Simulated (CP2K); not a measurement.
# PM3 run of C2H2FSi (SMILES C#C[SiH]F)

Aim: the vertical doublet–quartet gap of C2H2FSi at PM3, from 2 runs. 

The calculation is run with CP2K 2026.2.

4 further runs of the same task are left out: 1 that didn't finish, 3 set aside as unsound or not needed. Runs told in other sessions of the task aren't counted.

## (1) The system as given

C2H2FSi: 6 atoms, total charge 0, spin state doublet. As SMILES, `C#C[SiH]F`. Geometry: relaxed at PBE0-D4/def2-TZVP.

Bond lengths: C1–C2 1.209 Å, C2–Si3 1.806 Å, Si3–F4 1.599 Å, C1–H5 1.066 Å, Si3–H6 1.485 Å. Angles: C1–C2–Si3 173.2°, C2–Si3–F4 109.8°, C2–C1–H5 179.1°, C2–Si3–H6 111.2°, F4–Si3–H6 108.3°.

## (2) A single-point energy at PM3

The input, molecule.xyz:

```xyz
6

C      0.118100    -0.680000    -1.605700
C      0.120400    -0.213700    -0.490100
Si     0.338300     0.466700     1.168800
F     -0.478000    -0.412300     2.226800
H      0.100300    -1.089200    -2.590300
H     -0.157100     1.864400     1.244300
```

The input, calc.inp:

```
&GLOBAL
    PROJECT calc
    RUN_TYPE ENERGY
    PRINT_LEVEL MEDIUM
&END GLOBAL
&FORCE_EVAL
    METHOD QS
    &DFT
        CHARGE 0
        MULTIPLICITY 2
        UKS T
        &QS
            METHOD PM3
            EPS_DEFAULT 1.0E-10
            &SE
                &COULOMB
                    CUTOFF [angstrom] 50
                    RC_RANGE [angstrom] 0
                &END COULOMB
                &EXCHANGE
                    CUTOFF [angstrom] 50
                    RC_RANGE [angstrom] 0
                &END EXCHANGE
            &END SE
        &END QS
        &POISSON
            PERIODIC NONE
            POISSON_SOLVER ANALYTIC
        &END POISSON
        &SCF
            SCF_GUESS ATOMIC
            EPS_SCF 1.0E-07
            MAX_SCF 30
            &OT ON
                MINIMIZER CG
                PRECONDITIONER FULL_SINGLE_INVERSE
            &END OT
            &OUTER_SCF
                EPS_SCF 1.0E-07
                MAX_SCF 5
            &END OUTER_SCF
        &END SCF
        &PRINT
            &MOMENTS
                PERIODIC F
                REFERENCE COM
                MAX_MOMENT 1
            &END MOMENTS
            &MO_CUBES
                NLUMO 3
                NHOMO -1
                WRITE_CUBE F
            &END MO_CUBES
            &HIRSHFELD OFF
            &END HIRSHFELD
        &END PRINT
    &END DFT
    &SUBSYS
        &CELL
            ABC [angstrom] 12.8 15 16.8
            PERIODIC NONE
        &END CELL
        &TOPOLOGY
            COORD_FILE_NAME molecule.xyz
            COORD_FILE_FORMAT XYZ
            &CENTER_COORDINATES
            &END CENTER_COORDINATES
        &END TOPOLOGY
    &END SUBSYS
&END FORCE_EVAL
```

Command:

```console
$ OMP_NUM_THREADS=1 cp2k.psmp calc.inp > calc.out
```

Log:

```text
CP2K| version string:                                       CP2K version 2026.2
[...]
 GLOBAL| Method name                                                        CP2K
[...]
 GLOBAL| Run type                                                         ENERGY
[...]
                             - Atoms:                                          6
[...]
                             - Spherical basis functions:                     18
[...]
 Number of electrons:                                                         11
[...]
     1 OT CG       0.80E-01    0.0     0.15881687       -25.2377812110 -2.52E+01
[...]
    22 OT CG       0.75E+00    0.0     0.00000008       -28.6512023749 -3.08E-12
  *** SCF run converged in    22 steps ***
  Core-core repulsion energy [eV]:                            873.66305385068176
  Core Hamiltonian energy [eV]:                             -1286.32835067867836
  Two-electron integral energy [eV]:                         -733.94713789560342
  Electronic energy [eV]:                                   -1653.30191962647996
  Total energy [eV]:                                         -779.63886577579831
  Atomic reference energy [eV]:                               778.77093688311152
  Heat of formation [kcal/mol]:                               -20.01491733026890
[...]
 SE_DIPOLE| Moment [Debye]         -0.48543348      -0.48188973       0.79766517
 SE_DIPOLE| Derivative [a.u.]       0.00000000       0.00000000       0.00000000
 *** WARNING in qs_scf_post_se.F:140 :: Printing of MO cube files not ***
 *** implemented for Semi-Empirical method.                           ***
 ENERGY| Total FORCE_EVAL ( QS ) energy [hartree]            -28.651202374919002
[...]
```

Wall time 1.3 s (1 thread of Arm Neoverse V1, shared host).

## (3) The quartet at the same level

molecule.xyz is that of step 2.

The input, molecule.inp:

```
&FORCE_EVAL
  METHOD QS
  &DFT
    MULTIPLICITY 4
    SPIN_POLARIZED T
    &QS
      METHOD PM3
      EPS_DEFAULT 1.0E-10
      &SE
        &COULOMB
          CUTOFF [angstrom] 50
          RC_RANGE [angstrom] 0
        &END
        &EXCHANGE
          CUTOFF [angstrom] 50
          RC_RANGE [angstrom] 0
        &END
      &END
    &END
    # isolated system
    &POISSON
      PERIODIC NONE
      POISSON_SOLVER ANALYTIC
    &END
    &SCF
      SCF_GUESS ATOMIC
      EPS_SCF 1.0E-07
      MAX_SCF 30
      &OT
        MINIMIZER CG
        PRECONDITIONER FULL_SINGLE_INVERSE
      &END
      &OUTER_SCF
        EPS_SCF 1.0E-07
        MAX_SCF 5
      &END
    &END
    # extra output
    &PRINT
      &MOMENTS
        PERIODIC F
        REFERENCE COM
        MAX_MOMENT 1
      &END
      &MO_CUBES
        NLUMO 3
        NHOMO -1
        WRITE_CUBE F
      &END
      &HIRSHFELD OFF
      &END
    &END
  &END
  &SUBSYS
    &CELL
      ABC 12.8 15 16.8
      PERIODIC NONE
    &END
    &TOPOLOGY
      COORD_FILE_NAME molecule.xyz
      COORD_FILE_FORMAT XYZ
      &CENTER_COORDINATES
      &END
    &END
  &END
&END

&GLOBAL
  PROJECT molecule
  RUN_TYPE ENERGY
  PRINT_LEVEL MEDIUM
&END
```

Command:

```console
$ OMP_NUM_THREADS=1 cp2k.psmp molecule.inp > molecule.out
```

Log:

```text
CP2K| version string:                                       CP2K version 2026.2
[...]
 GLOBAL| Method name                                                        CP2K
[...]
 GLOBAL| Run type                                                         ENERGY
[...]
                             - Atoms:                                          6
[...]
                             - Spherical basis functions:                     18
[...]
 Number of electrons:                                                         12
[...]
     1 OT CG       0.80E-01    0.0     0.15104946       -25.3883746190 -2.54E+01
[...]
    15 OT CG       0.69E+00    0.0     0.00000010       -28.5038095711 -2.19E-12
  *** SCF run converged in    15 steps ***
  Core-core repulsion energy [eV]:                            873.66305385068176
  Core Hamiltonian energy [eV]:                             -1281.53509958651171
  Two-electron integral energy [eV]:                         -735.51211575520460
  Electronic energy [eV]:                                   -1649.29115746411412
  Total energy [eV]:                                         -775.62810361343224
  Atomic reference energy [eV]:                               778.77093688311152
  Heat of formation [kcal/mol]:                                72.47546268534043
[...]
 SE_DIPOLE| Moment [Debye]         -0.42132573      -0.52754568       0.75567225
 SE_DIPOLE| Derivative [a.u.]       0.00000000       0.00000000       0.00000000
 *** WARNING in qs_scf_post_se.F:140 :: Printing of MO cube files not ***
 *** implemented for Semi-Empirical method.                           ***
 ENERGY| Total FORCE_EVAL ( QS ) energy [hartree]            -28.503809571101723
[...]
```

It took 2.1 s on 1 thread of Arm Neoverse V1, shared host.

## (4) Outcome

Level: PM3.

```
                                        quantity           value
                           doublet: total energy    -28.65120 Eh
                          doublet: dipole moment          1.05 D
                      doublet: heat of formation  -20.0 kcal/mol
                           quartet: total energy    -28.50381 Eh
                          quartet: dipole moment          1.01 D
                      quartet: heat of formation   72.5 kcal/mol
vertical energy of the quartet above the doublet        4.011 eV
```

What this shows: At this shape the quartet lies 4.01 eV (92 kcal/mol) above the doublet.
